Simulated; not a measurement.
**216-atom supercell of diamond Si with displaced atoms**

Aim: forces and frontier levels of a cell whose atoms are off their sites, by PBE and r²SCAN.

All numbers are computed with an electronic-structure code (PAW, plane waves).

## Step 1: Starting point

216 atoms (216 Si); a = 16.298 Å, b = 16.298 Å, c = 16.298 Å, α = 90.00°, β = 90.00°, γ = 90.00°. All atoms were shaken off their sites by about 0.04 Å along each axis.

The runs, in order: (2) PBE single point at the Γ point alone, on 1 × data-centre GPU with 4 threads; (3) r²SCAN single point at the Γ point alone, on 1 × data-centre GPU with 4 threads.

## Step 2: Single point with PBE

in.yaml

```yaml
crystal:
  lattice:
    - [16.298369, 0.000000, 0.000000]
    - [0.000000, 16.298369, 0.000000]
    - [0.000000, 0.000000, 16.298369]
  atoms:
    - { symbol: Si, position: [0.003272, 0.002825, 0.000910] }
    - { symbol: Si, position: [0.999445, 0.999295, 0.332436] }
    - { symbol: Si, position: [0.996679, 0.994526, 0.668395] }
    - { symbol: Si, position: [0.999562, 0.331303, 0.998987] }
    # ... 212 atom lines left out here ...
kpoints:
  mp_grid: { grid: [1, 1, 1] }
hamiltonian:
  xc: pbe
scf:
  occupations: { method: fermi_dirac, width: 0.01 }
output:
  forces: true
  eigenvalues: true
  populations: true
  eigenstates: { kpoints: [[0, 0, 0]], e_range: [-6.0, 6.0], localisation: true }
  write_density: true
  write_potential: true
  elf: true
  volumetric_format: npy
```

Started as:

```
dft run in.yaml --threads 4 --pin off --max-ram 38950MiB --runs-dir r --events-out ev --progress --plain --backend cuda --devices 0, --max-vram 37GiB
```

Standard output, shortened:

```text
Pseudopotentials: kind: paw
Functional definition: PBE
[...]
Crystal: 216 atoms, lattice volume = 4329.447 Å³
Basis set: ecut = 420 eV, 84727 PW (Γ), exchange–correlation on 240×240×240 points (8 copies of the dense FFT grid, shifted against one another)
Bands: 648, of which v1, the nominal top of the filled ones, is band 432 counted from 1 (431 counted from 0)
Symmetry: 1 space group operations
Space group: P1 (ITA 1), of the structure as read, at distance tolerance 1.6e-4 Å
k-points: 1
[...]
SCF iter   1: F=—  HF=-137323.515840 eV  |F-HF|=—  |Δ(HF+E_count)|=         —  Δρ=9.37e-4  dr2=4.51e-2  ethr=1.77e-3  ⟨swp⟩=6.0  Hψ=2984  notcnv=0  defer=150
[...]
SCF iter   8: F=-137323.538989 eV  HF=-137323.538989 eV  |F-HF|=8.79e-9  |Δ(HF+E_count)|=   1.22e-7  Δρ=7.10e-7  dr2=3.29e-8  ethr=1.16e-11  ⟨swp⟩=18.0  Hψ=5909  notcnv=0
[...]
NSCF: frozen V_eff on 1 k-points
SCF converged after 8 iterations
Free energy (F): -137323.538989 eV
[...]
E sigma→0 (E₀):  -137323.538989 eV
Fermi energy:    6.577810 eV
[...]
--- Forces (eV/Å), atoms counted from 1 ---
  atom   1  Si    -1.11465561    -1.20651769    -0.27105208
  atom   2  Si     0.79344859    -0.55460548     0.31606763
  atom   3  Si     1.07302433     1.00036182    -0.48905349
  atom   4  Si     0.37071599     0.74469156     0.16144691
  atom   5  Si     0.99745696    -0.51750274     0.10095624
  atom   6  Si     0.24199304    -0.79699285    -0.43183798
  atom   7  Si     0.07954829     0.92013826    -0.78679968
  atom   8  Si     0.09110656     0.69245401     0.01208193
[...]
--- Band table (eV) ---
  k-point 0: bands = [... 420 lower levels ..., "5.6566", "5.6679", "5.6730", "5.7109", "5.7245", "5.7414", "5.7528", "5.7724", "5.8032", "6.1956", "6.2722", "6.3230", "6.8372", "6.8439", "6.8662", "6.8849", "6.8954", "6.9088", "6.9154", "6.9441", "6.9530", "6.9646", "6.9898", "6.9970", [...]
--- Löwdin populations: 216 sites ---
  site symbol       q [e]
     0     Si      3.9579
     1     Si      3.9623
[... 214 atoms left out ...]
  spilling = 0.009430 (of n_electrons = 864.000000)
```

Run time: 17 s. Hardware: 1 × data-centre GPU with 4 threads, shared host; peak host memory 3.3 GiB.

Top filled level 6.323 eV, lowest empty level 6.837 eV: 0.51 eV apart at the Γ point alone.

Frontier states and how far they spread:

| level (eV) | spin | filling | atoms sharing it | main element | its share | largest atom |
| --- | --- | --- | --- | --- | --- | --- |
| -0.05 | both | 2.00 | 207.8 | Si | 1.00 | – |
| 0.00 | both | 2.00 | 205.9 | Si | 1.00 | – |
| 0.51 | both | 0.00 | 186.3 | Si | 1.00 | – |
| 0.52 | both | 0.00 | 173.7 | Si | 1.00 | – |
| 0.54 | both | 0.00 | 166.7 | Si | 1.00 | – |
| 0.56 | both | 0.00 | 191.9 | Si | 1.00 | – |
| 0.57 | both | 0.00 | 192.6 | Si | 1.00 | – |
| 0.59 | both | 0.00 | 176.7 | Si | 1.00 | – |

Forces on the displaced atoms, rms: Si 1.23 eV/Å; the largest is 2.80 eV/Å.

[end of part 1 of 2]
